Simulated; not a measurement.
# Bi2B3Br: from a guess to a relaxed structure, part 2 of 3

The task: take a trial cell of Bi2B3Br to zero force and stress.

DFT PBE, scalar-relativistic, plane waves, PAW. Earlier steps stand in the parts before.

## 3. A loose first relaxation

Contents of input.yaml:

```yaml
crystal:
  lattice:
    - [5.82306768, 0.0, 0.0]
    - [-2.91153384, 5.04292454, 0.0]
    - [0.0, 0.0, 4.45550704]
  atoms:
    - { symbol: B, position: [0.5, 0.0, 0.0] }
    - { symbol: B, position: [0.0, 0.5, 0.0] }
    - { symbol: B, position: [0.5, 0.5, 0.0] }
    - { symbol: Bi, position: [0.33333333, 0.66666667, 0.0] }
    - { symbol: Bi, position: [0.66666667, 0.33333333, 0.0] }
    - { symbol: Br, position: [0.0, 0.0, 0.5] }
basis:
  ecutwfc: 420
kpoints:
  mp_grid: { grid: [3, 3, 4] }
hamiltonian:
  xc: pbe
scf:
  occupations: { method: gaussian, width: 0.1 }
  lower_state_search: "off"
output:
  forces: true
  stress: true
  eigenvalues: true
relax:
  adjacent_minimum: "off"
  f_tol: 0.04
  max_steps: 70
  cell: { stress_tol: 0.4 }
```

Launch:

```
$ dft run input.yaml --threads 1 --pin off --max-ram 2560MiB --backend cpu --events-out ev --progress --plain --runs-dir out
```

Log:

```text
Warning: RAYON_NUM_THREADS=1 ignored (pool sized by the plan → 1); use --threads N
Engine: dft, aarch64-unknown-linux-gnu
Pseudopotentials: kind: paw
Pseudopotential: B, paw, valence charge 3, recommended cutoff 420 eV (normal), B.paw
Pseudopotential: Bi, paw, valence charge 15, recommended cutoff 420 eV (normal), Bi.paw
Pseudopotential: Br, paw, valence charge 7, recommended cutoff 420 eV (normal), Br.paw
Functional definition: PBE
  parameter kappa = 0.804
  parameter beta = 0.06672455060314922
  exchange = pbe_x(kappa = kappa, mu = beta*pi^2/3)
  correlation = pbe_c(beta = beta)
Crystal: 6 atoms, lattice volume = 130.837 Å³
Basis set: ecut = 420 eV, 2547 PW (Γ), exchange–correlation on 80×80×60 points (8 copies of the dense FFT grid, shifted against one another)
Bands: 29, of which v1, the nominal top of the filled ones, is band 23 counted from 1 (22 counted from 0)
Symmetry: 24 space group operations
Space group: P6/mmm (ITA 191), of the structure as read, at distance tolerance 5.1e-5 Å
k-points: 9 of 36
Non-local potential: B, projectors of the file, l = 0: 2, l = 1: 2, l = 2: 1
Non-local potential: Bi, projectors of the file, l = 0: 2, l = 1: 2, l = 2: 2, l = 3: 2
Non-local potential: Br, projectors of the file, l = 0: 2, l = 1: 2, l = 2: 2
PAW form: soft (Blöchl's): semilocal exchange-correlation on the pseudo side does not see the compensation charge
PAW one-centre angular grid: B, 110 points (default); XC on 64 Gauss nodes
PAW one-centre angular grid: Bi, 590 points (default); XC on 64 Gauss nodes
PAW one-centre angular grid: Br, 110 points (default); XC on 64 Gauss nodes
Initial density: superposition of atomic densities (neutral atoms: chi_scale 0, normalization atom), corrected by the library's trained network
Initial wavefunctions: pseudopotential atomic-orbital guess
Functional: x = pbe(κ = 0.804, μ = 0.2195149727645171), c = pbe(β = 0.06672455060314922)
SCF iter   1: F=—  HF=-28011.278888 eV  |F-HF|=—  |Δ(HF+E_count)|=         —  Δρ=1.66e-2  dr2=3.80e-1  ethr=1.77e-3  ⟨swp⟩=10.1  Hψ=1586  notcnv=0
preconditioner: auto → Resta (q_TF=auto, 2.292 Å⁻¹)  ε∞=4.4  [insulator: Δε(μ)=0.099 eV  Ē_g=9.024 eV  σ=0.100 eV  W_gap=0.51  n_scr=26 (ndim 8)  ℏωp=16.6 eV  f_vac=0.007  D(μ)=5.35/eV (n_scr^D=44)  ε∞_Penn≈4.4]
SCF iter   2: F=—  HF=-28011.212617 eV  |F-HF|=—  |Δ(HF+E_count)|=   6.63e-2  Δρ=8.03e-3  dr2=1.04e-1  ethr=8.27e-4  ⟨swp⟩=2.0  Hψ=392  notcnv=0  defer=2
SCF iter   3: F=—  HF=-28011.191274 eV  |F-HF|=—  |Δ(HF+E_count)|=   2.13e-2  Δρ=8.75e-4  dr2=1.69e-3  ethr=2.27e-4  ⟨swp⟩=2.2  Hψ=426  notcnv=0  defer=2
SCF iter   4: F=—  HF=-28011.191393 eV  |F-HF|=—  |Δ(HF+E_count)|=   1.19e-4  Δρ=3.25e-4  dr2=1.43e-4  ethr=3.67e-6  ⟨swp⟩=3.6  Hψ=592  notcnv=0  defer=2
SCF iter   5: F=—  HF=-28011.191346 eV  |F-HF|=—  |Δ(HF+E_count)|=   4.65e-5  Δρ=9.09e-5  dr2=1.38e-5  ethr=3.11e-7  ⟨swp⟩=2.3  Hψ=474  notcnv=0  defer=2
SCF iter   6: F=—  HF=-28011.191376 eV  |F-HF|=—  |Δ(HF+E_count)|=   2.96e-5  Δρ=2.81e-5  dr2=1.13e-6  ethr=2.99e-8  ⟨swp⟩=3.6  Hψ=585  notcnv=0  defer=2
SCF iter   7: F=-28011.191377 eV  HF=-28011.191377 eV  |F-HF|=4.04e-8  |Δ(HF+E_count)|=   9.44e-7  Δρ=5.48e-6  dr2=4.59e-8  ethr=2.17e-10  ⟨swp⟩=12.3  Hψ=1567  notcnv=0
SCF 1 converged in 7 iterations: F = -28011.191377 eV  dr2 = 4.59e-8
relax step   1: F+E_penalty+E_count = -28011.19137694 eV  Δ(F+E_penalty+E_count) = +0.000e0 eV  max|allowed force component| = 3.238e-16 eV/Å  Δτ_max = 0.0000 Å  P = +77.337 GPa  Ω = 130.837 Å³  (7 SCF iters, dr2 threshold 1.00e-7 eV, accepted)
Crystal: 6 atoms, lattice volume = 143.693 Å³
Basis set: ecut = 420 eV, 2793 PW (Γ), exchange–correlation on 80×80×60 points (8 copies of the dense FFT grid, shifted against one another)
Initial density: handed on by an earlier stage of this run
Initial wavefunctions: those handed on with the density
iter 1 solved again at ethr=2.31e-3 eV; its pass at ethr=3.10e-3 eV (dr2=1.06e0 eV) is discarded
SCF iter   1: F=—  HF=-28019.301346 eV  |F-HF|=—  |Δ(HF+E_count)|=         —  Δρ=2.08e-2  dr2=1.06e0  ethr=2.31e-3  ⟨swp⟩=1.0  Hψ=1792  notcnv=0
preconditioner: auto → LDOS  [metal: Δε(μ)=0.069 eV  Ē_g=8.804 eV  σ=0.100 eV  W_gap=0.37  n_scr=26 (ndim 8)  ℏωp=15.8 eV  f_vac=0.031  D(μ)=5.25/eV (n_scr^D=44)  β→1.0]
SCF iter   2: F=—  HF=-28018.959474 eV  |F-HF|=—  |Δ(HF+E_count)|=   3.42e-1  Δρ=8.73e-3  dr2=8.64e-2  ethr=2.30e-3  ⟨swp⟩=2.9  Hψ=448  notcnv=0
SCF iter   3: F=—  HF=-28018.967686 eV  |F-HF|=—  |Δ(HF+E_count)|=   8.21e-3  Δρ=4.80e-3  dr2=4.00e-2  ethr=1.88e-4  ⟨swp⟩=2.1  Hψ=492  notcnv=0
SCF iter   4: F=—  HF=-28018.963934 eV  |F-HF|=—  |Δ(HF+E_count)|=   3.75e-3  Δρ=1.35e-3  dr2=3.74e-3  ethr=8.71e-5  ⟨swp⟩=2.4  Hψ=372  notcnv=0
SCF iter   5: F=—  HF=-28018.963337 eV  |F-HF|=—  |Δ(HF+E_count)|=   5.97e-4  Δρ=2.67e-4  dr2=9.64e-5  ethr=8.14e-6  ⟨swp⟩=2.6  Hψ=432  notcnv=0
SCF iter   6: F=—  HF=-28018.963393 eV  |F-HF|=—  |Δ(HF+E_count)|=   5.64e-5  Δρ=8.19e-5  dr2=8.44e-6  ethr=2.10e-7  ⟨swp⟩=3.1  Hψ=506  notcnv=0
SCF iter   7: F=—  HF=-28018.963394 eV  |F-HF|=—  |Δ(HF+E_count)|=   1.13e-6  Δρ=2.02e-5  dr2=9.75e-7  ethr=1.83e-8  ⟨swp⟩=2.2  Hψ=424  notcnv=0
SCF iter   8: F=-28018.963395 eV  HF=-28018.963395 eV  |F-HF|=2.06e-8  |Δ(HF+E_count)|=   2.77e-7  Δρ=3.37e-6  dr2=3.46e-8  ethr=1.30e-9  ⟨swp⟩=9.8  Hψ=1407  notcnv=0
SCF 2 converged in 8 iterations: F = -28018.963395 eV  dr2 = 3.46e-8
relax step   2: F+E_penalty+E_count = -28018.96339451 eV  Δ(F+E_penalty+E_count) = -7.772e0 eV  max|allowed force component| = 8.095e-17 eV/Å  Δτ_max = 0.0000 Å  P = +50.258 GPa  Ω = 143.693 Å³  energy of the carried Pulay correction = -8.437e-3 eV  (8 SCF iters, dr2 threshold 6.00e-7 eV, accepted)
Crystal: 6 atoms, lattice volume = 156.970 Å³
Basis set: ecut = 420 eV, 3075 PW (Γ), exchange–correlation on 80×80×60 points (8 copies of the dense FFT grid, shifted against one another)
iter 1 solved again at ethr=1.92e-3 eV; its pass at ethr=3.10e-3 eV (dr2=8.85e-1 eV) is discarded
SCF iter   1: F=—  HF=-28024.513860 eV  |F-HF|=—  |Δ(HF+E_count)|=         —  Δρ=1.76e-2  dr2=8.80e-1  ethr=1.92e-3  ⟨swp⟩=1.0  Hψ=1708  notcnv=0
preconditioner: auto → LDOS  [metal: Δε(μ)=0.031 eV  Ē_g=8.337 eV  σ=0.100 eV  W_gap=0.17  n_scr=26 (ndim 8)  ℏωp=15.1 eV  f_vac=0.024  D(μ)=12.57/eV (n_scr^D=148)  β→1.0]
SCF iter   2: F=—  HF=-28024.252473 eV  |F-HF|=—  |Δ(HF+E_count)|=   2.61e-1  Δρ=8.64e-3  dr2=1.66e-1  ethr=1.91e-3  ⟨swp⟩=2.4  Hψ=415  notcnv=0
SCF iter   3: F=—  HF=-28024.258494 eV  |F-HF|=—  |Δ(HF+E_count)|=   6.02e-3  Δρ=5.16e-3  dr2=7.03e-2  ethr=3.62e-4  ⟨swp⟩=2.1  Hψ=365  notcnv=0  defer=3
SCF iter   4: F=—  HF=-28024.247012 eV  |F-HF|=—  |Δ(HF+E_count)|=   1.15e-2  Δρ=1.58e-3  dr2=4.49e-3  ethr=1.53e-4  ⟨swp⟩=2.0  Hψ=422  notcnv=0  defer=3
SCF iter   5: F=—  HF=-28024.247510 eV  |F-HF|=—  |Δ(HF+E_count)|=   4.99e-4  Δρ=9.33e-4  dr2=1.59e-3  ethr=9.76e-6  ⟨swp⟩=2.9  Hψ=462  notcnv=0  defer=3
SCF iter   6: F=—  HF=-28024.247362 eV  |F-HF|=—  |Δ(HF+E_count)|=   1.48e-4  Δρ=3.02e-4  dr2=1.86e-4  ethr=3.45e-6  ⟨swp⟩=2.6  Hψ=458  notcnv=0  defer=3
SCF iter   7: F=—  HF=-28024.247377 eV  |F-HF|=—  |Δ(HF+E_count)|=   1.54e-5  Δρ=6.58e-5  dr2=9.34e-6  ethr=4.04e-7  ⟨swp⟩=2.1  Hψ=397  notcnv=0  defer=3
SCF iter   8: F=—  HF=-28024.247382 eV  |F-HF|=—  |Δ(HF+E_count)|=   5.12e-6  Δρ=2.03e-5  dr2=8.59e-7  ethr=2.03e-8  ⟨swp⟩=2.1  Hψ=408  notcnv=0  defer=3
SCF iter   9: F=-28024.247382 eV  HF=-28024.247382 eV  |F-HF|=2.06e-8  |Δ(HF+E_count)|=   1.33e-7  Δρ=3.34e-6  dr2=1.83e-8  ethr=1.30e-9  ⟨swp⟩=9.0  Hψ=1311  notcnv=0
SCF 3 converged in 9 iterations: F = -28024.247382 eV  dr2 = 1.83e-8
relax step   3: F+E_penalty+E_count = -28024.24738239 eV  Δ(F+E_penalty+E_count) = -5.284e0 eV  max|allowed force component| = 5.243e-17 eV/Å  Δτ_max = 0.0000 Å  P = +31.469 GPa  Ω = 156.970 Å³  energy of the carried Pulay correction = -1.639e-2 eV  (9 SCF iters, dr2 threshold 6.00e-7 eV, accepted)
[... from here on, the SCF cycles and remarks between the steps are left out ...]
relax step   4: F+E_penalty+E_count = -28027.60086450 eV  Δ(F+E_penalty+E_count) = -3.353e0 eV  max|allowed force component| = 5.135e-16 eV/Å  Δτ_max = 0.0000 Å  P = +18.375 GPa  Ω = 170.438 Å³  energy of the carried Pulay correction = -2.378e-2 eV  (9 SCF iters, dr2 threshold 6.00e-7 eV, accepted)
relax step   5: F+E_penalty+E_count = -28029.50555160 eV  Δ(F+E_penalty+E_count) = -1.905e0 eV  max|allowed force component| = 1.264e-16 eV/Å  Δτ_max = 0.0000 Å  P = +8.696 GPa  Ω = 183.916 Å³  energy of the carried Pulay correction = -3.058e-2 eV  (8 SCF iters, dr2 threshold 6.00e-7 eV, accepted)
relax step   6: F+E_penalty+E_count = -28030.32818123 eV  Δ(F+E_penalty+E_count) = -8.226e-1 eV  max|allowed force component| = 4.040e-16 eV/Å  Δτ_max = 0.0000 Å  P = +2.009 GPa  Ω = 190.069 Å³  energy of the carried Pulay correction = -3.376e-2 eV  (8 SCF iters, dr2 threshold 6.00e-7 eV, accepted)
relax step   7: F+E_penalty+E_count = -28030.43075449 eV  Δ(F+E_penalty+E_count) = -1.026e-1 eV  max|allowed force component| = 5.243e-17 eV/Å  Δτ_max = 0.0000 Å  P = +0.684 GPa  Ω = 186.927 Å³  energy of the carried Pulay correction = -3.252e-2 eV  (8 SCF iters, dr2 threshold 6.00e-7 eV, accepted)
relax step   8: F+E_penalty+E_count = -28030.46643668 eV  Δ(F+E_penalty+E_count) = -3.568e-2 eV  max|allowed force component| = 4.250e-16 eV/Å  Δτ_max = 0.0000 Å  P = +0.158 GPa  Ω = 184.281 Å³  energy of the carried Pulay correction = -3.141e-2 eV  (7 SCF iters, dr2 threshold 6.00e-7 eV, accepted)
relax step   9: F+E_penalty+E_count = -28030.51751212 eV  Δ(F+E_penalty+E_count) = -5.108e-2 eV  max|allowed force component| = 1.449e-16 eV/Å  Δτ_max = 0.0000 Å  P = -0.163 GPa  Ω = 176.192 Å³  energy of the carried Pulay correction = -2.771e-2 eV  (9 SCF iters, dr2 threshold 6.00e-7 eV, accepted)
relax step  10: F+E_penalty+E_count = -28031.17236529 eV  Δ(F+E_penalty+E_count) = -6.549e-1 eV  max|allowed force component| = 1.079e-16 eV/Å  Δτ_max = 0.0000 Å  P = +4.000 GPa  Ω = 176.192 Å³  stress off target by 5.90e0 GPa  SCF on the basis re-selected at this cell (its energy is not comparable with the rows above)  (8 SCF iters)
relax step  11: F+E_penalty+E_count = -28031.45929379 eV  Δ(F+E_penalty+E_count) = -2.869e-1 eV  max|allowed force component| = 3.423e-16 eV/Å  Δτ_max = 0.0000 Å  P = +2.288 GPa  Ω = 181.008 Å³  energy of the carried Pulay correction = -1.618e-3 eV  (7 SCF iters, dr2 threshold 6.00e-7 eV, accepted)
relax step  12: F+E_penalty+E_count = -28032.01366333 eV  Δ(F+E_penalty+E_count) = -5.544e-1 eV  max|allowed force component| = 3.469e-17 eV/Å  Δτ_max = 0.0000 Å  P = +1.164 GPa  Ω = 180.018 Å³  energy of the carried Pulay correction = -1.366e-3 eV  (9 SCF iters, dr2 threshold 6.00e-7 eV, accepted)
relax step  13: F+E_penalty+E_count = -28032.32934442 eV  Δ(F+E_penalty+E_count) = -3.157e-1 eV  max|allowed force component| = 5.204e-18 eV/Å  Δτ_max = 0.0000 Å  P = +0.694 GPa  Ω = 174.336 Å³  energy of the carried Pulay correction = +3.278e-4 eV  (7 SCF iters, dr2 threshold 6.00e-7 eV, accepted)
relax step  14: F+E_penalty+E_count = -28032.35341832 eV  Δ(F+E_penalty+E_count) = -2.407e-2 eV  max|allowed force component| = 8.866e-18 eV/Å  Δτ_max = 0.0000 Å  P = +0.359 GPa  Ω = 175.436 Å³  energy of the carried Pulay correction = -1.520e-5 eV  (5 SCF iters, dr2 threshold 6.00e-7 eV, accepted)
relax step  15: F+E_penalty+E_count = -28032.35638136 eV  Δ(F+E_penalty+E_count) = -2.963e-3 eV  max|allowed force component| = 1.149e-16 eV/Å  Δτ_max = 0.0000 Å  P = -0.003 GPa  Ω = 179.151 Å³  energy of the carried Pulay correction = -1.173e-3 eV  (6 SCF iters, dr2 threshold 6.00e-7 eV, accepted)
Basis set: ecut = 420 eV, 3545 PW (Γ), exchange–correlation on 120×120×48 points (8 copies of the dense FFT grid, shifted against one another)
iter 1 solved again at ethr=1.04e-7 eV; its pass at ethr=3.10e-3 eV (dr2=4.80e-5 eV) is discarded
SCF iter   1: F=—  HF=-28032.345959 eV  |F-HF|=—  |Δ(HF+E_count)|=         —  Δρ=7.45e-4  dr2=3.17e-5  ethr=1.04e-7  ⟨swp⟩=4.0  Hψ=2126  notcnv=0
preconditioner: auto → LDOS  [metal: Δε(μ)=0.098 eV  Ē_g=6.587 eV  σ=0.100 eV  W_gap=0.49  n_scr=20 (ndim 8)  ℏωp=14.1 eV  f_vac=0.033  D(μ)=5.40/eV (n_scr^D=32)  β→1.0]
SCF iter   2: F=—  HF=-28032.363707 eV  |F-HF|=—  |Δ(HF+E_count)|=   1.77e-2  Δρ=4.07e-5  dr2=4.80e-6  ethr=6.90e-8  ⟨swp⟩=2.0  Hψ=379  notcnv=0
SCF iter   3: F=—  HF=-28032.363712 eV  |F-HF|=—  |Δ(HF+E_count)|=   4.34e-6  Δρ=9.63e-6  dr2=2.12e-7  ethr=1.04e-8  ⟨swp⟩=2.0  Hψ=377  notcnv=0
SCF iter   4: F=—  HF=-28032.363813 eV  |F-HF|=—  |Δ(HF+E_count)|=   1.01e-4  Δρ=2.51e-6  dr2=2.48e-8  ethr=4.61e-10  ⟨swp⟩=2.0  Hψ=377  notcnv=0
SCF iter   5: F=-28032.363813 eV  HF=-28032.363813 eV  |F-HF|=2.22e-10  |Δ(HF+E_count)|=   1.81e-9  Δρ=6.48e-7  dr2=1.12e-9  ethr=8.35e-12  ⟨swp⟩=7.2  Hψ=1176  notcnv=0
SCF 16 converged in 5 iterations: F = -28032.363813 eV  dr2 = 1.12e-9
relax step  16: F+E_penalty+E_count = -28032.36381299 eV  Δ(F+E_penalty+E_count) = -7.432e-3 eV  max|allowed force component| = 1.241e-16 eV/Å  Δτ_max = 0.0000 Å  P = +0.018 GPa  Ω = 179.151 Å³  stress off target by 8.65e-2 GPa  SCF on the basis re-selected at this cell (its energy is not comparable with the rows above)  (5 SCF iters)
basis re-selected at this cell: Δ(F+E_penalty+E_count) = -7.432e-3 eV, ΔP = +0.022 GPa vs the last step (what re-selecting the basis moved, of the pressure what is left beyond the Pulay correction that the steps carried, after the strain that the cell walked since its last selection, with what the two solves' SCF thresholds leave and, on support functions, any second-order correction that the steps lacked; it is no measure of the basis error at this ecutwfc). The dense FFT grid was sized anew with the basis: this SCF ran on 60×60×24 points, the steps before it on 50×50×25, so part of this shift can come from that change (see relax.cell in the input reference). This SCF's stress stands 8.65e-2 GPa from its target on what of the cell is left free (relax.cell.stress_tol is 4.00e-1 GPa) and its largest allowed force component is 1.24e-16 eV/Å (relax.f_tol is 4.00e-2 eV/Å): within both
SCF converged after 5 iterations
Free energy (F): -28032.363813 eV
Harris-Foulkes:  -28032.363813 eV  (|F-HF|=2.22e-10)
Internal energy: -28032.336839 eV  (E = F + TS)
E sigma→0 (E₀):  -28032.350326 eV
Entropy (-TS):   -0.026974 eV (-4.496 meV/atom)
Fermi energy:    3.912436 eV
--- Per-component energies (eV) ---
  E_band       = -407.672825
  E_kinetic    = 847.433819
  E_local      = -4687.792694  (includes V_loc(G=0)·N_el)
  E_nonlocal   = 1235.089209
  E_hartree    = 1638.632081
  E_xc         = -647.741826
  E_vxc        = -485.962893  (∫ρ·V_xc dr)
  E_paw        = -23810.404432  (= ΣΔE_a)
  E_vpaw       = -593.703841  (= ΣTr[D̂ρ^β])
  E_aug_tail   = -0.000871  (compensation charges beyond the density's cutoff)
  E_ewald      = -2607.552126
  E_smearing   = -0.026974  (= −TS)
  E_closure    = -0.000000  (closes the sum)
  Σ components = -28032.363813   (vs F -28032.363813, Δ=0.00e0)
--- Forces (eV/Å), atoms counted from 1 ---
  atom   1  B     -0.00000000    -0.00000000     0.00000000
  atom   2  B      0.00000000     0.00000000     0.00000000
  atom   3  B      0.00000000    -0.00000000     0.00000000
  atom   4  Bi    -0.00000000     0.00000000    -0.00000000
  atom   5  Bi     0.00000000    -0.00000000     0.00000000
  atom   6  Br     0.00000000    -0.00000000     0.00000000
  max |Σ_I F_I| component: 4.63e-18 eV/Å
--- Stress (GPa, compression-positive) ---
        0.070389      -0.000000      -0.000000
       -0.000000       0.070389       0.000000
        0.000000       0.000000      -0.086485
  P = ⅓ Tr σ = 0.0181 GPa (0.181 kbar)
--- Band table (eV; the first three rows and the last of 9) ---
  k-point 0: bands = ["-19.0879", "-19.0868", "-18.9133", "-18.9133", "-18.9129", "-18.9129", "-18.7617", "-18.7617", "-18.7598", "-18.7598", "-9.9545", "-8.8371", "-8.2854", "-3.3783", "-3.3783", "-0.1639", "-0.1639", "0.9097", "2.0213", "2.0213", "4.3511", "4.3511", "4.6773", "4.9343", "6.0619", "6.6701", "6.6701", "7.2638", "7.2638"]
  k-point 1: bands = ["-18.9055", "-18.9055", "-18.9055", "-18.9055", "-18.8914", "-18.8896", "-18.8305", "-18.8305", "-18.8278", "-18.8278", "-9.5734", "-8.0484", "-7.4883", "-2.7549", "-2.7549", "0.4334", "0.4334", "1.5364", "2.3700", "2.4825", "2.4825", "2.4956", "3.9765", "4.7163", "4.7163", "4.8542", "4.8542", "5.0924", "7.5165"]
  k-point 2: bands = ["-18.8982", "-18.8982", "-18.8981", "-18.8981", "-18.8975", "-18.8975", "-18.8948", "-18.8948", "-18.6938", "-18.6913", "-9.1235", "-6.7924", "-6.2207", "-1.8497", "-1.8497", "-0.6801", "0.4866", "0.6229", "1.1717", "1.1717", "2.8005", "2.8112", "2.8112", "3.0540", "3.0540", "5.1216", "5.1216", "5.5425", "5.5933"]
  k-point 8: bands = ["-18.8999", "-18.8984", "-18.8978", "-18.8978", "-18.8965", "-18.8965", "-18.8956", "-18.8946", "-18.6926", "-18.6926", "-9.1234", "-6.5381", "-6.5381", "-1.8882", "-0.7391", "-0.7391", "-0.2400", "-0.2400", "0.6271", "1.3843", "2.8069", "3.0533", "3.0533", "4.2275", "4.2275", "4.5915", "4.7296", "4.7296", "6.1746"]
--- Relaxed structure (14 steps of the walk, 14 accepted, 2 SCFs on fresh bases) ---
  F+E_penalty+E_count = -28032.36381299 eV   max|allowed force component| = 1.241e-16 eV/Å   (the final SCF, on the basis selected at the relaxed cell)
  cell:  # Å, volume = 179.1507 Å³
    - [8.127767025758944, -1.060367513226728e-32, 2.3563722516149505e-33]
    - [-4.063883512879472, 7.038852720348736, 9.202019346927108e-18]
    - [2.2537161105775434e-33, 8.130135928462903e-18, 3.1314500845247526]
  atoms:
    - { symbol: B, position: [0.5, -9.812897173682542e-35, 2.968082269383974e-39] }
    - { symbol: B, position: [-2.7755575615628914e-17, 0.49999999999999994, 0.0] }
    - { symbol: B, position: [0.5, 0.49999999999999994, 0.0] }
    - { symbol: Bi, position: [0.33333333333333326, 0.6666666666666665, -7.703719777548943e-34] }
    - { symbol: Bi, position: [0.6666666666666665, 0.33333333333333326, 1.7333369499485123e-33] }
    - { symbol: Br, position: [4.81482486096809e-34, 2.8888949165808538e-34, 0.5] }
```

Run time: 43 s. Hardware: 1 thread of Arm Neoverse V2, shared host; peak memory 0.43 GiB.

The steps of the relaxation:

```
step  E - E(step 1) (eV/cell)  largest force component (eV/Å)  pressure (GPa)  volume (Å³)
   1                   0.0000                          0.0000           77.34       130.84
   2                  -7.7720                          0.0000           50.26       143.69
   3                 -13.0560                          0.0000           31.47       156.97
   4                 -16.4095                          0.0000           18.37       170.44
   5                 -18.3142                          0.0000            8.70       183.92
   6                 -19.1368                          0.0000            2.01       190.07
   7                 -19.2394                          0.0000            0.68       186.93
   8                 -19.2751                          0.0000            0.16       184.28
   9                 -19.3261                          0.0000           -0.16       176.19
  10                 -19.9810                          0.0000            4.00       176.19
  11                 -20.2679                          0.0000            2.29       181.01
  12                 -20.8223                          0.0000            1.16       180.02
  13                 -21.1380                          0.0000            0.69       174.34
  14                 -21.1620                          0.0000            0.36       175.44
  15                 -21.1650                          0.0000            0.00       179.15
  16                 -21.1724                          0.0000            0.02       179.15
```

Step 1 is the start. Steps 10, 16 each repeat the geometry before them on a plane-wave basis chosen anew, so the energy can jump there without any move.

|  | before | after | change |
| --- | --- | --- | --- |
| a (Å) | 5.823 | 8.128 | +39.6 % |
| b (Å) | 5.823 | 8.128 | +39.6 % |
| c (Å) | 4.456 | 3.131 | -29.7 % |
| volume (Å³/atom) | 21.81 | 29.86 | +36.9 % |
| shortest distance (Å) | 1.681 | 2.346 | +39.6 % |
| space group (0.01 Å) | P6/mmm | P6/mmm | same |

Forces and stress were held to the start's 24 operations: a distortion of lower symmetry was not tested.

## 4. Another rough relaxation

The end of the coarse run is made exact in the group found at a tolerance of 0.06 Å and reduced to its primitive cell.

Contents of input.yaml:

```yaml
crystal:
  lattice:
    - [8.1277670258, 0.0, 0.0]
    - [-4.0638835129, 7.0388527203, 0.0]
    - [0.0, 0.0, 3.1314500845]
  atoms:
    - { symbol: B, position: [0.5, 0.0, 0.0] }
    - { symbol: B, position: [0.0, 0.5, 0.0] }
    - { symbol: B, position: [0.5, 0.5, 0.0] }
    - { symbol: Bi, position: [0.3333333333, 0.6666666667, 0.0] }
    - { symbol: Bi, position: [0.6666666667, 0.3333333333, 0.0] }
    - { symbol: Br, position: [0.0, 0.0, 0.5] }
basis:
  ecutwfc: 420
kpoints:
  mp_grid: { grid: [3, 3, 6] }
hamiltonian:
  xc: pbe
scf:
  occupations: { method: gaussian, width: 0.1 }
  lower_state_search: "off"
output:
  forces: true
  stress: true
  eigenvalues: true
relax:
  adjacent_minimum: "off"
  f_tol: 0.04
  max_steps: 70
  cell: { stress_tol: 0.4 }
```

Launch:

```
$ dft run input.yaml --threads 1 --pin off --max-ram 2560MiB --backend cpu --events-out ev --progress --plain --runs-dir out
```

Log, cut to the lines that bear on the results:

```text
[...]
relax step   5: F+E_penalty+E_count = -28032.33576578 eV  Δ(F+E_penalty+E_count) = -1.115e-3 eV  max|allowed force component| = 1.330e-17 eV/Å  Δτ_max = 0.0000 Å  P = +0.024 GPa  Ω = 179.352 Å³  stress off target by 2.96e-1 GPa  SCF on the basis re-selected at this cell (its energy is not [...]
SCF converged after 6 iterations
Free energy (F): -28032.335766 eV
[...]
E sigma→0 (E₀):  -28032.304197 eV
[...]
    - { symbol: B, position: [-8.960917737569656e-38, 0.49999999999999994, 9.62964972193618e-35] }
    - { symbol: B, position: [0.49999999999999994, 0.49999999999999994, 9.62964972193618e-35] }
    - { symbol: Bi, position: [0.3333333333333333, 0.6666666666666667, 5.7777898331617076e-34] }
    - { symbol: Bi, position: [0.6666666666666667, 0.3333333333333333, -1.925929944387236e-34] }
    - { symbol: Br, position: [6.018531076210112e-35, 7.222237291452134e-35, 0.49999999999999994] }
```

Wall time 20 s (1 thread of Arm Neoverse V2, shared host); peak memory 0.44 GiB.

[end of part 2 of 3]
